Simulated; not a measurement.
# Tl2Cl: one candidate structure, part 2 of 4

Aim: relax Tl2Cl from this start, anti-quartz type (P3_121, No. 152), and see where it ends.

DFT PBE, scalar-relativistic, plane waves, PAW. Earlier steps stand in the parts before.

### Step 3. A loose first relaxation

input.yaml reads:

```yaml
crystal:
  lattice:
    - [6.9104320307, 0.0, 0.0]
    - [-3.4552160154, 5.9846096897, 0.0]
    - [0.0, 0.0, 7.6024617082]
  atoms:
    - { symbol: Tl, position: [0.415, 0.272, 0.213] }
    - { symbol: Tl, position: [0.728, 0.143, 0.5463333333] }
    - { symbol: Tl, position: [0.857, 0.585, 0.8796666667] }
    - { symbol: Tl, position: [0.272, 0.415, 0.787] }
    - { symbol: Tl, position: [0.143, 0.728, 0.4536666667] }
    - { symbol: Tl, position: [0.585, 0.857, 0.1203333333] }
    - { symbol: Cl, position: [0.465, 0.0, 0.3333333333] }
    - { symbol: Cl, position: [0.0, 0.465, 0.6666666667] }
    - { symbol: Cl, position: [0.535, 0.535, 0.0] }
basis:
  ecutwfc: 420
kpoints:
  mp_grid: { grid: [3, 3, 2] }
hamiltonian:
  xc: pbe
scf:
  occupations: { method: gaussian, width: 0.1 }
  lower_state_search: "off"
output:
  forces: true
  stress: true
  eigenvalues: true
relax:
  adjacent_minimum: "off"
  f_tol: 0.04
  max_steps: 70
  cell: { stress_tol: 0.4 }
```

The run is started by

```
> dft run input.yaml --threads 1 --pin off --max-ram 2560MiB --backend cpu --events-out ev --progress --plain --runs-dir out
```

What it wrote:

```text
Warning: RAYON_NUM_THREADS=1 ignored (pool sized by the plan → 1); use --threads N
Engine: dft, x86_64-unknown-linux-gnu
Pseudopotentials: kind: paw
Pseudopotential: Tl, paw, valence charge 13, recommended cutoff 420 eV (normal), Tl.paw
Pseudopotential: Cl, paw, valence charge 7, recommended cutoff 420 eV (normal), Cl.paw
Functional definition: PBE
  parameter kappa = 0.804
  parameter beta = 0.06672455060314922
  exchange = pbe_x(kappa = kappa, mu = beta*pi^2/3)
  correlation = pbe_c(beta = beta)
Crystal: 9 atoms, lattice volume = 314.409 Å³
Basis set: ecut = 420 eV, 6163 PW (Γ), exchange–correlation on 96×96×108 points (8 copies of the dense FFT grid, shifted against one another)
Bands: 60, of which v1, the nominal top of the filled ones, is band 50 counted from 1 (49 counted from 0)
Symmetry: 6 space group operations
Space group: P3121 (ITA 152), of the structure as read, at distance tolerance 6.8e-5 Å
k-points: 6 of 18 (time reversal used)
Non-local potential: Tl, projectors of the file, l = 0: 2, l = 1: 2, l = 2: 2, l = 3: 1
Non-local potential: Cl, projectors of the file, l = 0: 2, l = 1: 2, l = 2: 2
PAW form: soft (Blöchl's): semilocal exchange-correlation on the pseudo side does not see the compensation charge
PAW one-centre angular grid: Tl, 590 points (default); XC on 64 Gauss nodes
PAW one-centre angular grid: Cl, 110 points (default); XC on 64 Gauss nodes
Initial density: superposition of atomic densities (neutral atoms: chi_scale 0, normalization atom), corrected by the library's trained network
Initial wavefunctions: pseudopotential atomic-orbital guess
Functional: x = pbe(κ = 0.804, μ = 0.2195149727645171), c = pbe(β = 0.06672455060314922)
SCF iter   1: F=—  HF=-71884.868900 eV  |F-HF|=—  |Δ(HF+E_count)|=         —  Δρ=7.25e-3  dr2=1.52e-1  ethr=1.77e-3  ⟨swp⟩=7.7  Hψ=1596  notcnv=0
preconditioner: auto → LDOS  [insulator: Δε(μ)=0.130 eV  Ē_g=12.434 eV  σ=0.100 eV  W_gap=0.56  n_scr=58 (ndim 8)  ℏωp=20.8 eV  f_vac=0.123  D(μ)=10.82/eV (n_scr^D=84)  ε∞_Penn≈3.8  β→1.0]
SCF iter   2: F=—  HF=-71884.874885 eV  |F-HF|=—  |Δ(HF+E_count)|=   5.99e-3  Δρ=3.77e-3  dr2=6.73e-2  ethr=1.53e-4  ⟨swp⟩=2.0  Hψ=740  notcnv=0  defer=16
SCF iter   3: F=—  HF=-71884.864445 eV  |F-HF|=—  |Δ(HF+E_count)|=   1.04e-2  Δρ=1.63e-3  dr2=1.30e-2  ethr=6.80e-5  ⟨swp⟩=2.0  Hψ=622  notcnv=0  defer=16
SCF iter   4: F=—  HF=-71884.863863 eV  |F-HF|=—  |Δ(HF+E_count)|=   5.82e-4  Δρ=5.75e-4  dr2=2.06e-3  ethr=1.31e-5  ⟨swp⟩=2.0  Hψ=565  notcnv=0  defer=16
SCF iter   5: F=—  HF=-71884.864048 eV  |F-HF|=—  |Δ(HF+E_count)|=   1.85e-4  Δρ=2.59e-4  dr2=2.62e-4  ethr=2.09e-6  ⟨swp⟩=2.0  Hψ=622  notcnv=0  defer=16
SCF iter   6: F=—  HF=-71884.864014 eV  |F-HF|=—  |Δ(HF+E_count)|=   3.44e-5  Δρ=3.76e-5  dr2=8.91e-6  ethr=2.64e-7  ⟨swp⟩=2.0  Hψ=599  notcnv=0  defer=16
SCF iter   7: F=—  HF=-71884.864058 eV  |F-HF|=—  |Δ(HF+E_count)|=   4.42e-5  Δρ=1.43e-5  dr2=1.09e-6  ethr=9.00e-9  ⟨swp⟩=3.0  Hψ=715  notcnv=0  defer=16
SCF iter   8: F=—  HF=-71884.864058 eV  |F-HF|=—  |Δ(HF+E_count)|=   2.66e-7  Δρ=5.75e-6  dr2=1.64e-7  ethr=1.11e-9  ⟨swp⟩=2.0  Hψ=622  notcnv=0  defer=16
SCF iter   9: F=-71884.864058 eV  HF=-71884.864058 eV  |F-HF|=2.78e-9  |Δ(HF+E_count)|=   1.20e-8  Δρ=2.08e-6  dr2=1.79e-8  ethr=1.01e-10  ⟨swp⟩=10.5  Hψ=1455  notcnv=0
SCF 1 converged in 9 iterations: F = -71884.864058 eV  dr2 = 1.79e-8
relax step   1: F+E_penalty+E_count = -71884.86405815 eV  Δ(F+E_penalty+E_count) = +0.000e0 eV  max|allowed force component| = 4.244e0 eV/Å  Δτ_max = 0.0000 Å  P = +30.373 GPa  Ω = 314.409 Å³  (9 SCF iters, dr2 threshold 1.00e-7 eV, accepted)
Crystal: 9 atoms, lattice volume = 361.627 Å³
Basis set: ecut = 420 eV, 7023 PW (Γ), exchange–correlation on 96×96×108 points (8 copies of the dense FFT grid, shifted against one another)
Initial density: handed on by an earlier stage of this run
Initial wavefunctions: those handed on with the density
iter 1 solved again at ethr=1.25e-4 eV; its pass at ethr=3.10e-3 eV (dr2=1.24e-1 eV) is discarded
SCF iter   1: F=—  HF=-71896.385631 eV  |F-HF|=—  |Δ(HF+E_count)|=         —  Δρ=6.55e-3  dr2=1.24e-1  ethr=1.25e-4  ⟨swp⟩=1.0  Hψ=1996  notcnv=0
preconditioner: auto → LDOS  [metal: Δε(μ)=0.064 eV  Ē_g=12.100 eV  σ=0.100 eV  W_gap=0.32  n_scr=70 (ndim 8)  ℏωp=19.4 eV  f_vac=0.119  D(μ)=9.58/eV (n_scr^D=70)  β→1.0]
SCF iter   2: F=—  HF=-71896.383549 eV  |F-HF|=—  |Δ(HF+E_count)|=   2.08e-3  Δρ=3.49e-3  dr2=6.88e-2  ethr=1.25e-4  ⟨swp⟩=2.0  Hψ=702  notcnv=0
SCF iter   3: F=—  HF=-71896.364992 eV  |F-HF|=—  |Δ(HF+E_count)|=   1.86e-2  Δρ=1.31e-3  dr2=8.65e-3  ethr=6.95e-5  ⟨swp⟩=2.0  Hψ=638  notcnv=0
SCF iter   4: F=—  HF=-71896.364504 eV  |F-HF|=—  |Δ(HF+E_count)|=   4.88e-4  Δρ=4.09e-4  dr2=1.10e-3  ethr=8.73e-6  ⟨swp⟩=2.0  Hψ=612  notcnv=0
SCF iter   5: F=—  HF=-71896.364571 eV  |F-HF|=—  |Δ(HF+E_count)|=   6.68e-5  Δρ=1.86e-4  dr2=1.95e-4  ethr=1.11e-6  ⟨swp⟩=2.0  Hψ=642  notcnv=0
SCF iter   6: F=—  HF=-71896.364611 eV  |F-HF|=—  |Δ(HF+E_count)|=   4.09e-5  Δρ=3.53e-5  dr2=6.23e-6  ethr=1.97e-7  ⟨swp⟩=2.2  Hψ=652  notcnv=0
SCF iter   7: F=—  HF=-71896.364619 eV  |F-HF|=—  |Δ(HF+E_count)|=   7.11e-6  Δρ=1.50e-5  dr2=1.34e-6  ethr=9.09e-10  ⟨swp⟩=7.7  Hψ=1579  notcnv=0
SCF iter   8: F=-71896.364619 eV  HF=-71896.364619 eV  |F-HF|=1.12e-7  |Δ(HF+E_count)|=   5.85e-7  Δρ=5.18e-6  dr2=1.15e-7  ethr=9.09e-10  ⟨swp⟩=5.0  Hψ=1257  notcnv=0
SCF 2 converged in 8 iterations: F = -71896.364619 eV  dr2 = 1.15e-7
relax step   2: F+E_penalty+E_count = -71896.36461925 eV  Δ(F+E_penalty+E_count) = -1.150e1 eV  max|allowed force component| = 2.843e0 eV/Å  Δτ_max = 0.1948 Å  P = +14.943 GPa  Ω = 361.627 Å³  energy of the carried Pulay correction = -1.066e-2 eV  (8 SCF iters, dr2 threshold 9.00e-7 eV, accepted)
Crystal: 9 atoms, lattice volume = 387.946 Å³
Basis set: ecut = 420 eV, 7659 PW (Γ), exchange–correlation on 96×96×108 points (8 copies of the dense FFT grid, shifted against one another)
iter 1 solved again at ethr=1.43e-4 eV; its pass at ethr=3.10e-3 eV (dr2=1.42e-1 eV) is discarded
SCF iter   1: F=—  HF=-71901.656204 eV  |F-HF|=—  |Δ(HF+E_count)|=         —  Δρ=5.88e-3  dr2=1.42e-1  ethr=1.43e-4  ⟨swp⟩=1.3  Hψ=1677  notcnv=0
preconditioner: auto → LDOS  [metal: Δε(μ)=0.085 eV  Ē_g=11.790 eV  σ=0.100 eV  W_gap=0.42  n_scr=70 (ndim 8)  ℏωp=18.8 eV  f_vac=0.144  D(μ)=11.01/eV (n_scr^D=70)  β→1.0]
SCF iter   2: F=—  HF=-71901.654840 eV  |F-HF|=—  |Δ(HF+E_count)|=   1.36e-3  Δρ=4.16e-3  dr2=1.16e-1  ethr=1.43e-4  ⟨swp⟩=2.0  Hψ=702  notcnv=0
SCF iter   3: F=—  HF=-71901.624443 eV  |F-HF|=—  |Δ(HF+E_count)|=   3.04e-2  Δρ=8.25e-4  dr2=4.05e-3  ethr=1.17e-4  ⟨swp⟩=2.0  Hψ=638  notcnv=0
SCF iter   4: F=—  HF=-71901.624783 eV  |F-HF|=—  |Δ(HF+E_count)|=   3.40e-4  Δρ=2.48e-4  dr2=4.66e-4  ethr=4.09e-6  ⟨swp⟩=2.0  Hψ=657  notcnv=0
SCF iter   5: F=—  HF=-71901.625032 eV  |F-HF|=—  |Δ(HF+E_count)|=   2.49e-4  Δρ=1.62e-4  dr2=1.91e-4  ethr=4.71e-7  ⟨swp⟩=2.0  Hψ=643  notcnv=0
SCF iter   6: F=—  HF=-71901.624990 eV  |F-HF|=—  |Δ(HF+E_count)|=   4.18e-5  Δρ=2.90e-5  dr2=5.69e-6  ethr=1.93e-7  ⟨swp⟩=2.0  Hψ=638  notcnv=0
SCF iter   7: F=-71901.624995 eV  HF=-71901.624994 eV  |F-HF|=1.78e-7  |Δ(HF+E_count)|=   4.66e-6  Δρ=9.50e-6  dr2=5.93e-7  ethr=9.09e-10  ⟨swp⟩=6.0  Hψ=1543  notcnv=0
SCF 3 converged in 7 iterations: F = -71901.624995 eV  dr2 = 5.93e-7
relax step   3: F+E_penalty+E_count = -71901.62499461 eV  Δ(F+E_penalty+E_count) = -5.260e0 eV  max|allowed force component| = 1.847e0 eV/Å  Δτ_max = 0.1947 Å  P = +7.902 GPa  Ω = 387.946 Å³  energy of the carried Pulay correction = -1.599e-2 eV  (7 SCF iters, dr2 threshold 9.00e-7 eV, accepted)
[... from here on, the SCF cycles and remarks between the steps are left out ...]
relax step   4: F+E_penalty+E_count = -71904.50805781 eV  Δ(F+E_penalty+E_count) = -2.883e0 eV  max|allowed force component| = 1.067e0 eV/Å  Δτ_max = 0.1947 Å  P = +3.567 GPa  Ω = 407.914 Å³  energy of the carried Pulay correction = -1.977e-2 eV  (8 SCF iters, dr2 threshold 9.00e-7 eV, accepted)
relax step   5: F+E_penalty+E_count = -71905.88128550 eV  Δ(F+E_penalty+E_count) = -1.373e0 eV  max|allowed force component| = 5.581e-1 eV/Å  Δτ_max = 0.1948 Å  P = +1.104 GPa  Ω = 417.327 Å³  energy of the carried Pulay correction = -2.148e-2 eV  (8 SCF iters, dr2 threshold 9.00e-7 eV, accepted)
relax step   6: F+E_penalty+E_count = -71906.50875434 eV  Δ(F+E_penalty+E_count) = -6.275e-1 eV  max|allowed force component| = 2.994e-1 eV/Å  Δτ_max = 0.1946 Å  P = -0.068 GPa  Ω = 412.204 Å³  energy of the carried Pulay correction = -2.056e-2 eV  (8 SCF iters, dr2 threshold 9.00e-7 eV, accepted)
relax step   7: F+E_penalty+E_count = -71906.87820958 eV  Δ(F+E_penalty+E_count) = -3.695e-1 eV  max|allowed force component| = 2.959e-1 eV/Å  Δτ_max = 0.2000 Å  P = -0.500 GPa  Ω = 403.368 Å³  energy of the carried Pulay correction = -1.893e-2 eV  (7 SCF iters, dr2 threshold 9.00e-7 eV, accepted)
relax step   8: F+E_penalty+E_count = -71907.22084933 eV  Δ(F+E_penalty+E_count) = -3.426e-1 eV  max|allowed force component| = 2.290e-1 eV/Å  Δτ_max = 0.1878 Å  P = -0.803 GPa  Ω = 390.515 Å³  energy of the carried Pulay correction = -1.648e-2 eV  (7 SCF iters, dr2 threshold 9.00e-7 eV, accepted)
relax step   9: F+E_penalty+E_count = -71907.54077611 eV  Δ(F+E_penalty+E_count) = -3.199e-1 eV  max|allowed force component| = 2.266e-1 eV/Å  Δτ_max = 0.0924 Å  P = -0.771 GPa  Ω = 380.427 Å³  energy of the carried Pulay correction = -1.450e-2 eV  (6 SCF iters, dr2 threshold 9.00e-7 eV, accepted)
relax step  10: F+E_penalty+E_count = -71907.83999160 eV  Δ(F+E_penalty+E_count) = -2.992e-1 eV  max|allowed force component| = 1.911e-1 eV/Å  Δτ_max = 0.0529 Å  P = -0.611 GPa  Ω = 373.301 Å³  energy of the carried Pulay correction = -1.307e-2 eV  (6 SCF iters, dr2 threshold 9.00e-7 eV, accepted)
relax step  11: F+E_penalty+E_count = -71908.04615078 eV  Δ(F+E_penalty+E_count) = -2.062e-1 eV  max|allowed force component| = 7.228e-2 eV/Å  Δτ_max = 0.0615 Å  P = -0.070 GPa  Ω = 361.635 Å³  energy of the carried Pulay correction = -1.066e-2 eV  (7 SCF iters, dr2 threshold 9.00e-7 eV, accepted)
relax step  12: F+E_penalty+E_count = -71908.03270052 eV  Δ(F+E_penalty+E_count) = +1.345e-2 eV  max|allowed force component| = 1.523e-1 eV/Å  Δτ_max = 0.0452 Å  P = +0.134 GPa  Ω = 359.912 Å³  energy of the carried Pulay correction = -1.030e-2 eV  (6 SCF iters, dr2 threshold 3.27e-7 eV, rejected (line search))
relax step  13: F+E_penalty+E_count = -71908.05646518 eV  Δ(F+E_penalty+E_count) = -1.031e-2 eV  max|allowed force component| = 8.367e-3 eV/Å  Δτ_max = 0.0268 Å  P = +0.044 GPa  Ω = 359.394 Å³  energy of the carried Pulay correction = -1.019e-2 eV  (8 SCF iters, accepted)
Basis set: ecut = 420 eV, 6987 PW (Γ), exchange–correlation on 108×108×90 points (8 copies of the dense FFT grid, shifted against one another)
Initial wavefunctions: pseudopotential atomic-orbital guess (no wavefunctions were taken with the density)
iter 1 solved again at ethr=1.53e-7 eV; its pass at ethr=3.10e-3 eV (dr2=1.52e-4 eV) is discarded
SCF iter   1: F=—  HF=-71908.095245 eV  |F-HF|=—  |Δ(HF+E_count)|=         —  Δρ=3.94e-4  dr2=1.50e-4  ethr=1.53e-7  ⟨swp⟩=3.0  Hψ=2408  notcnv=0
preconditioner: auto → Resta (q_TF=auto, 2.201 Å⁻¹)  ε∞=3.8  [insulator: Δε(μ)=0.663 eV  Ē_g=11.667 eV  σ=0.100 eV  W_gap=1.00  n_scr=70 (ndim 8)  ℏωp=19.5 eV  f_vac=0.188  D(μ)=0.00/eV (n_scr^D=0)  ε∞_Penn≈3.8]
SCF iter   2: F=—  HF=-71908.095977 eV  |F-HF|=—  |Δ(HF+E_count)|=   7.32e-4  Δρ=1.82e-4  dr2=2.02e-5  ethr=1.52e-7  ⟨swp⟩=2.0  Hψ=540  notcnv=0
SCF iter   3: F=—  HF=-71908.096268 eV  |F-HF|=—  |Δ(HF+E_count)|=   2.91e-4  Δρ=4.48e-5  dr2=1.61e-6  ethr=2.04e-8  ⟨swp⟩=2.0  Hψ=639  notcnv=0
SCF iter   4: F=—  HF=-71908.096419 eV  |F-HF|=—  |Δ(HF+E_count)|=   1.51e-4  Δρ=1.46e-6  dr2=6.96e-9  ethr=1.63e-9  ⟨swp⟩=2.0  Hψ=657  notcnv=0
SCF iter   5: F=-71908.096419 eV  HF=-71908.096419 eV  |F-HF|=3.93e-10  |Δ(HF+E_count)|=   1.18e-8  Δρ=3.53e-7  dr2=5.76e-10  ethr=5.82e-12  ⟨swp⟩=5.0  Hψ=1154  notcnv=0
SCF 14 converged in 5 iterations: F = -71908.096419 eV  dr2 = 5.76e-10
relax step  14: F+E_penalty+E_count = -71908.09641867 eV  Δ(F+E_penalty+E_count) = -3.995e-2 eV  max|allowed force component| = 8.689e-3 eV/Å  Δτ_max = 0.0000 Å  P = +0.261 GPa  Ω = 359.394 Å³  stress off target by 3.94e-1 GPa  SCF on the basis re-selected at this cell (its energy is not comparable with the rows above)  (5 SCF iters)
basis re-selected at this cell: Δ(F+E_penalty+E_count) = -3.995e-2 eV, ΔP = +0.218 GPa vs the last step (what re-selecting the basis moved, of the pressure what is left beyond the Pulay correction that the steps carried, after the strain that the cell walked since its last selection, with what the two solves' SCF thresholds leave and, on support functions, any second-order correction that the steps lacked; it is no measure of the basis error at this ecutwfc). The dense FFT grid was sized anew with the basis: this SCF ran on 54×54×45 points, the steps before it on 48×48×54, so part of this shift can come from that change (see relax.cell in the input reference). This SCF's stress stands 3.94e-1 GPa from its target on what of the cell is left free (relax.cell.stress_tol is 4.00e-1 GPa) and its largest allowed force component is 8.69e-3 eV/Å (relax.f_tol is 4.00e-2 eV/Å): within both
SCF converged after 5 iterations
Free energy (F): -71908.096419 eV
Harris-Foulkes:  -71908.096419 eV  (|F-HF|=3.93e-10)
Internal energy: -71908.096418 eV  (E = F + TS)
E sigma→0 (E₀):  -71908.096418 eV
Entropy (-TS):   -0.000001 eV (-0.000 meV/atom)
Fermi energy:    4.813681 eV
--- Per-component energies (eV) ---
  E_band       = -447.655171
  E_kinetic    = 2474.937424
  E_local      = -8594.884293  (includes V_loc(G=0)·N_el)
  E_nonlocal   = 1990.158717
  E_hartree    = 3256.555284
  E_xc         = -1704.607176
  E_vxc        = -1215.611797  (∫ρ·V_xc dr)
  E_paw        = -62955.321069  (= ΣΔE_a)
  E_vpaw       = -1615.365676  (= ΣTr[D̂ρ^β])
  E_aug_tail   = 0.000474  (compensation charges beyond the density's cutoff)
  E_ewald      = -6374.935778
  E_smearing   = -0.000001  (= −TS)
  E_closure    = 0.000000  (closes the sum)
  Σ components = -71908.096419   (vs F -71908.096419, Δ=0.00e0)
--- Forces (eV/Å), atoms counted from 1 ---
  atom   1  Tl     0.00059265    -0.00001372     0.00868937
  atom   2  Tl    -0.00028444     0.00052011     0.00868937
  atom   3  Tl    -0.00030821    -0.00050639     0.00868937
  atom   4  Tl    -0.00030821     0.00050639    -0.00868937
  atom   5  Tl     0.00059265     0.00001372    -0.00868937
  atom   6  Tl    -0.00028444    -0.00052011    -0.00868937
  atom   7  Cl    -0.00743552    -0.00000000     0.00000000
  atom   8  Cl     0.00371776    -0.00643935     0.00000000
  atom   9  Cl     0.00371776     0.00643935     0.00000000
  max |Σ_I F_I| component: 8.24e-17 eV/Å
--- Stress (GPa, compression-positive) ---
        0.394428       0.000000      -0.000000
        0.000000       0.394428      -0.000000
       -0.000000      -0.000000      -0.004446
  P = ⅓ Tr σ = 0.2615 GPa (2.615 kbar)
--- Band table (eV; the first three rows and the last of 6) ---
  k-point 0: bands = ["-10.7181", "-10.6697", "-10.6697", "-7.1173", "-7.1173", "-7.1100", "-6.9029", "-6.9029", "-6.8967", "-6.8803", "-6.8769", "-6.8769", "-6.8573", "-6.8440", "-6.8440", "-6.7839", "-6.7839", "-6.7657", "-6.7450", "-6.7267", "-6.7267", "-6.7180", "-6.7059", "-6.7059", "-6.5837", "-6.5837", "-6.5798", "-6.5620", "-6.5620", "-6.5492", "-6.3942", "-6.3942", "-6.3682", "-2.6647", "-2.2028", "-2.2028", "-0.2806", "-0.2806", "0.3381", "0.4055", "1.0268", "1.0268", "1.1127", "1.5999", "1.6367", "1.6367", "2.1555", "2.1555", "4.1831", "4.2595", "4.2595", "5.4050", "5.4050", "5.8348", "7.7728", "7.8493", "7.8493", "7.8930", "8.5167", "8.5167"]
  k-point 1: bands = ["-10.6966", "-10.6966", "-10.6614", "-6.8512", "-6.8512", "-6.8459", "-6.8459", "-6.8378", "-6.8371", "-6.8090", "-6.8090", "-6.8090", "-6.7897", "-6.7897", "-6.7746", "-6.7717", "-6.7454", "-6.7454", "-6.7318", "-6.7313", "-6.7313", "-6.7188", "-6.7188", "-6.6895", "-6.6895", "-6.6892", "-6.6840", "-6.6811", "-6.6714", "-6.6580", "-6.6580", "-6.6489", "-6.6489", "-1.9708", "-1.9708", "-1.6925", "-1.3468", "-1.3468", "-1.2519", "0.8884", "0.8884", "1.0332", "1.1809", "1.1809", "1.7372", "1.8128", "1.8128", "2.3219", "5.5566", "5.5566", "5.8694", "6.4836", "6.4836", "6.8513", "7.4744", "7.6771", "7.9447", "7.9447", "8.4781", "8.4781"]
  k-point 2: bands = ["-10.7053", "-10.6792", "-10.6721", "-7.1205", "-7.1184", "-7.1064", "-6.9231", "-6.9129", "-6.8986", "-6.8834", "-6.8714", "-6.8635", "-6.8465", "-6.8418", "-6.8284", "-6.7858", "-6.7731", "-6.7704", "-6.7369", "-6.7350", "-6.7305", "-6.7136", "-6.7102", "-6.7068", "-6.5840", "-6.5832", "-6.5795", "-6.5627", "-6.5620", "-6.5495", "-6.4009", "-6.3939", "-6.3722", "-3.0076", "-2.0921", "-1.8098", "-0.3797", "-0.1825", "0.1160", "0.6730", "0.9674", "1.0820", "1.1355", "1.3419", "1.5706", "1.7276", "1.8536", "2.2614", "4.1931", "4.3220", "4.4449", "5.1473", "5.7950", "6.5177", "7.2045", "7.6480", "7.7244", "7.9158", "8.0432", "8.5704"]
  k-point 5: bands = ["-10.6923", "-10.6804", "-10.6804", "-6.8567", "-6.8567", "-6.8489", "-6.8378", "-6.8372", "-6.8372", "-6.8090", "-6.7988", "-6.7988", "-6.7925", "-6.7812", "-6.7812", "-6.7779", "-6.7548", "-6.7548", "-6.7323", "-6.7291", "-6.7249", "-6.7249", "-6.7083", "-6.7083", "-6.6866", "-6.6866", "-6.6833", "-6.6809", "-6.6610", "-6.6580", "-6.6580", "-6.6457", "-6.6457", "-2.3501", "-2.3501", "-1.4183", "-1.0782", "-1.0782", "-0.9594", "0.9853", "0.9853", "1.0240", "1.1928", "1.2985", "1.2985", "1.6462", "1.9296", "1.9296", "5.5935", "5.5935", "6.4063", "6.5758", "6.6654", "6.6654", "7.2556", "8.0850", "8.0850", "8.1071", "8.1866", "8.5762"]
--- Relaxed structure (13 steps of the walk, 12 accepted, 1 SCFs on fresh bases) ---
  F+E_penalty+E_count = -71908.09641867 eV   max|allowed force component| = 8.689e-3 eV/Å   (the final SCF, on the basis selected at the relaxed cell)
  cell:  # Å, volume = 359.3941 Å³
    - [7.984447980238056, 3.3353915869565914e-11, -2.0331318186335583e-17]
    - [-3.9922239901479135, 6.914734786064831, -8.147403770871527e-19]
    - [-2.2367352330783308e-17, -1.3948790454538997e-17, 6.5095425063096926]
  atoms:
    - { symbol: Tl, position: [0.2548688181186484, 0.26575935609643203, 0.2527983826742825] }
    - { symbol: Tl, position: [0.7342406439035681, -0.010890537977783547, 0.5861317160076159] }
    - { symbol: Tl, position: [1.0108905379777835, 0.7451311818813514, 0.9194650493409493] }
    - { symbol: Tl, position: [0.26575935609643203, 0.2548688181186484, 0.7472016173257174] }
    - { symbol: Tl, position: [-0.010890537977783608, 0.734240643903568, 0.41386828399238407] }
    - { symbol: Tl, position: [0.7451311818813513, 1.0108905379777835, 0.0805349506590508] }
    - { symbol: Cl, position: [0.41248131751882805, -2.6668603345426983e-18, 0.3333333333333333] }
    - { symbol: Cl, position: [-5.2971155952946934e-17, 0.41248131751882816, 0.6666666666666669] }
    - { symbol: Cl, position: [0.5875186824811718, 0.5875186824811718, 3.502457021929733e-20] }
```

Run time: 1.7 min. Hardware: 1 thread of Intel Xeon 6975P-C (Granite Rapids), shared host; peak memory 0.56 GiB.

Step by step:

| step | energy from step 1 (eV/cell) | largest force component (eV/Å) | pressure (GPa) | volume (Å³) |
| --- | --- | --- | --- | --- |
| 1 | 0.0000 | 4.2441 | 30.37 | 314.41 |
| 2 | -11.5006 | 2.8425 | 14.94 | 361.63 |
| 3 | -16.7609 | 1.8474 | 7.90 | 387.95 |
| 4 | -19.6440 | 1.0668 | 3.57 | 407.91 |
| 5 | -21.0172 | 0.5581 | 1.10 | 417.33 |
| 6 | -21.6447 | 0.2994 | -0.07 | 412.20 |
| 7 | -22.0142 | 0.2959 | -0.50 | 403.37 |
| 8 | -22.3568 | 0.2290 | -0.80 | 390.51 |
| 9 | -22.6767 | 0.2266 | -0.77 | 380.43 |
| 10 | -22.9759 | 0.1911 | -0.61 | 373.30 |
| 11 | -23.1821 | 0.0723 | -0.07 | 361.63 |
| 12 | -23.1686 | 0.1523 | 0.13 | 359.91 |
| 13 | -23.1924 | 0.0084 | 0.04 | 359.39 |
| 14 | -23.2324 | 0.0087 | 0.26 | 359.39 |

Step 1 is the start. Step 14 repeats the geometry before it on a plane-wave basis chosen anew for that cell, so its energy need not be comparable with the rows above. Step 12 was tried and not accepted.

|  | before | after | change |
| --- | --- | --- | --- |
| a (Å) | 6.910 | 7.984 | +15.5 % |
| b (Å) | 6.910 | 7.984 | +15.5 % |
| c (Å) | 7.602 | 6.510 | -14.4 % |
| volume (Å³/atom) | 34.93 | 39.93 | +14.3 % |
| shortest distance (Å) | 2.260 | 3.005 | +33.0 % |
| space group (0.01 Å) | P3_121 | P3_121 | same |


Forces and stress were held to the start's 6 operations: a distortion of lower symmetry was not tested.

[end of part 2 of 4]
